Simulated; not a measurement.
# Sc3B2P: a trial structure relaxed, part 2 of 2

Where does this trial cell of Sc3B2P go when cell and atoms are let free?

DFT PBE, scalar-relativistic, plane waves, PAW. The steps go on from the part before.

## (4) Spin check on a coarse mesh

Contents of input.yaml:

```yaml
crystal:
  lattice:
    - [5.2432168269, 0.0, 0.0]
    - [0.0, 5.2432168269, 0.0]
    - [0.0, 0.0, 6.0274195724]
  atoms:
    - { symbol: Sc, position: [0.5, 0.5, 0.0], spin: 1.0 }
    - { symbol: Sc, position: [0.0, 0.5, 0.0], spin: 1.0 }
    - { symbol: Sc, position: [0.5, 0.0, 0.0], spin: 1.0 }
    - { symbol: B, position: [0.5, 0.5, 0.3697206913] }
    - { symbol: B, position: [0.5, 0.5, 0.6302793087] }
    - { symbol: P, position: [0.0, 0.0, 0.0] }
basis:
  ecutwfc: 420
kpoints:
  mp_grid: { grid: [4, 4, 4] }
hamiltonian:
  xc: pbe
scf:
  occupations: { method: gaussian, width: 0.1 }
  lower_state_search: "off"
output:
  forces: true
  stress: true
  eigenvalues: true
  populations: true
magnetization:
  spin_polarized: true
```

Launch:

```
> dft run input.yaml --threads 1 --pin off --max-ram 2560MiB --backend cpu --events-out ev --progress --plain --runs-dir out
```

Standard output, shortened:

```text
[...]
SCF converged after 18 iterations
Magnetization: 1.1533 μB (22.5767 up, 21.4233 down)
Absolute magnetization: 1.6732 μB (∫|ρ↑−ρ↓|, with the PAW one-centre terms)
Spin contamination: 0.1365 ħ² per cell (⟨S²⟩ above its minimum at these occupations)
Per-site moments (μB) at R_I (Å): [(0.3248630754798215, 0.9192404640634374), (0.2634361053053269, 1.081413470548125), (0.2634361053053273, 1.081413470548125), (-0.021365171781738575, 0.6478296454881254), (-0.021365171781738572, 0.6478296454881254), (-0.04064870787890127, 1.081413470548125)]
Free energy (F): -7468.978544 eV
[...]
E sigma→0 (E₀):  -7468.967295 eV
Entropy (-TS):   -0.022496 eV (-3.749 meV/atom)
Fermi energy:    3.721777 eV
[...]
--- Forces (eV/Å), atoms counted from 1 ---
  atom   1  Sc     0.00000000     0.00000000     0.00000000
  atom   2  Sc     0.00000000    -0.00000000     0.00000000
  atom   3  Sc     0.00000000     0.00000000     0.00000000
  atom   4  B      0.00000000     0.00000000     0.00862667
  atom   5  B      0.00000000     0.00000000    -0.00862667
  atom   6  P     -0.00000000    -0.00000000     0.00000000
[...]
--- Stress (GPa, compression-positive) ---
        0.546776       0.000000       0.000000
        0.000000       0.546776       0.000000
        0.000000       0.000000       0.207285
  P = ⅓ Tr σ = 0.4336 GPa (4.336 kbar)
--- Band table (eV; the first three rows and the last of 36) ---
[...]
--- Löwdin populations: 6 sites ---
  site symbol       q [e]    m [muB]
     0     Sc     10.6440     0.6426
     1     Sc     10.3193     0.3889
     2     Sc     10.3193     0.3889
     3      B      3.4358    -0.1042
     4      B      3.4358    -0.1042
     5      P      5.6166    -0.0809
  spilling = 0.005206 (of n_electrons = 44.000000)
```

Run time: 49 s. Hardware: 1 thread of Intel Xeon at 2.50GHz (Skylake/Cascade Lake), shared host; peak memory 0.51 GiB.

By site:

```csv
atom,moment in the atom's sphere (μB),Löwdin electrons
Sc1,0.32,10.64
Sc2,0.26,10.32
Sc3,0.26,10.32
B4,-0.02,3.44
B5,-0.02,3.44
P6,-0.04,5.62
```

The Löwdin counts miss 0.23 of the 44 electrons, which the atomic orbitals do not span, so they are no charges.

The same cell is solved with trial moments on Sc. The largest site moment that stays is 0.32 μB and the cell's total 1.15 μB. The workflow keeps spin only above 0.25 μB on a site, so spin is kept from here on.

## (5) Full relaxation

The end of the coarse run is made exact in the group found at a tolerance of 0.06 Å and reduced to its primitive cell.

Contents of input.yaml:

```yaml
crystal:
  lattice:
    - [5.2432168269, 0.0, 0.0]
    - [0.0, 5.2432168269, 0.0]
    - [0.0, 0.0, 6.0274195724]
  atoms:
    - { symbol: Sc, position: [0.5, 0.5, 0.0], spin: 0.36 }
    - { symbol: Sc, position: [0.0, 0.5, 0.0], spin: 0.29 }
    - { symbol: Sc, position: [0.5, 0.0, 0.0], spin: 0.29 }
    - { symbol: B, position: [0.5, 0.5, 0.3697206913] }
    - { symbol: B, position: [0.5, 0.5, 0.6302793087] }
    - { symbol: P, position: [0.0, 0.0, 0.0] }
basis:
  ecutwfc: 420
kpoints:
  mp_grid: { grid: [8, 8, 6] }
hamiltonian:
  xc: pbe
scf:
  occupations: { method: gaussian, width: 0.1 }
output:
  forces: true
  stress: true
  eigenvalues: true
  populations: true
magnetization:
  spin_polarized: true
relax:
  adjacent_minimum: "off"
  f_tol: 0.01
  max_steps: 80
  cell: { stress_tol: 0.05 }
```

Launch:

```
> dft run input.yaml --threads 1 --pin off --max-ram 2560MiB --backend cpu --events-out ev --progress --plain --runs-dir out
```

Standard output, shortened:

```text
Warning: RAYON_NUM_THREADS=1 ignored (pool sized by the plan → 1); use --threads N
[...]
[... 5 set-up lines as earlier in the session ...]
[...]
Crystal: 6 atoms, lattice volume = 165.702 Å³
Basis set: ecut = 420 eV, 3197 PW (Γ), exchange–correlation on 72×72×90 points (8 copies of the dense FFT grid, shifted against one another)
Bands: 29, of which v1, the nominal top of the filled ones, is band 22 counted from 1 (21 counted from 0)
[... 1 set-up line as earlier in the session ...]
Space group: P4/mmm (ITA 123), of the structure as read, at distance tolerance 5.5e-5 Å
Magnetic group: BNS 123.339 (UNI 999), of the structure as read, at distance tolerance 5.5e-5 Å
k-points: 60 of 384
[...]
Starting moments: Σ|m| = 0.94 μB on 3 of 6 sites
[...]
WARN: the starting moments were not kept: the SCF closed with an absolute magnetisation of 1.5e-6 μB, where they sum to 0.94 μB in size (3 sites). That is at most 0.1 of that sum. Measured as dr2_m measures the in/out step, that magnetisation stands 1.1e-13 eV from none, at or under the [...]
        0.000000       0.000000       0.017761
  P = ⅓ Tr σ = 0.0190 GPa (0.190 kbar)
--- Band table (eV; the first three rows and the last of 120) ---
[...]
--- Relaxed structure (2 steps of the walk, 2 accepted, 1 SCFs on fresh bases) ---
  F+E_penalty+E_count = -7469.00052585 eV   max|allowed force component| = 1.143e-3 eV/Å   (the final SCF, on the basis selected at the relaxed cell)
  cell:  # Å, volume = 166.4762 Å³
    - [5.2514448116119, 0.0, 0.0]
    - [0.0, 5.2514448116119, 0.0]
    - [0.0, 0.0, 6.036628370249029]
  atoms:
    - { symbol: Sc, position: [0.5, 0.5, 0.0] }
    - { symbol: Sc, position: [-5.96892377895351e-35, 0.5, 0.0] }
    - { symbol: Sc, position: [0.5, -1.3774439489892717e-35, 0.0] }
    - { symbol: B, position: [0.5, 0.5, 0.3699534947245034] }
    - { symbol: B, position: [0.5, 0.5, 0.6300465052754965] }
    - { symbol: P, position: [2.3416547132817616e-34, 2.2957399149821194e-35, 0.0] }
--- Löwdin populations: 6 sites ---
  site symbol       q [e]    m [muB]
     0     Sc     10.6574    -0.0000
     1     Sc     10.3145    -0.0000
     2     Sc     10.3145    -0.0000
     3      B      3.4363     0.0000
     4      B      3.4363     0.0000
     5      P      5.6207     0.0000
  spilling = 0.005007 (of n_electrons = 44.000000)
```

Run time: 7.3 min. Hardware: 1 thread of Intel Xeon at 2.50GHz (Skylake/Cascade Lake), shared host; peak memory 0.78 GiB.

Relaxation path:

```
step  energy from step 1 (eV/cell)  largest force component (eV/Å)  pressure (GPa)  volume (Å³)
   1                        0.0000                          0.0526            0.18       165.70
   2                       -0.0004                          0.0011            0.02       166.48
   3                       -0.0006                          0.0011            0.02       166.48
```

Step 1 is the start. Step 3 repeats the geometry before it on a plane-wave basis chosen anew for that cell, so its energy need not be comparable with the rows above.

|  | before | after | change |
| --- | --- | --- | --- |
| a (Å) | 5.243 | 5.251 | +0.2 % |
| b (Å) | 5.243 | 5.251 | +0.2 % |
| c (Å) | 6.027 | 6.037 | +0.2 % |
| volume (Å³/atom) | 27.62 | 27.75 | +0.5 % |
| shortest distance (Å) | 1.570 | 1.570 | 0.0 % |
| space group (0.01 Å) | P4/mmm | P4/mmm | same |

Forces and stress were held to the start's 16 operations: a distortion of lower symmetry was not tested.

By site:

```csv
atom,Löwdin electrons
Sc1,10.66
Sc2,10.31
Sc3,10.31
B4,3.44
B5,3.44
P6,5.62
```

The Löwdin counts miss 0.22 of the 44 electrons, which the atomic orbitals do not span, so they are no charges.

## (6) Summary of results

What follows sums up all 2 parts. Changes of volume or cell count from the first structure of part 1.

```
                              quantity                                                                      value
symmetry at the end (tolerance 0.05 Å)                                               space group P4/mmm (No. 123)
                     conventional cell  a = 5.251 Å, b = 5.251 Å, c = 6.037 Å, α = 90.00°, β = 90.00°, γ = 90.00°
                                volume                                                              27.75 Å³/atom
     energy over the elements, black P                                                              +0.99 eV/atom
                       gap on the mesh                                                               none (metal)
```

What this shows: The space group P4/mmm (No. 123) is kept, and the volume per atom grows by 58.5 % from the first guess. With a positive formation energy it can't be a ground state. No finished test with a distortion of lower symmetry is shown, so the end may be a saddle point. Other magnetic orders were not searched.
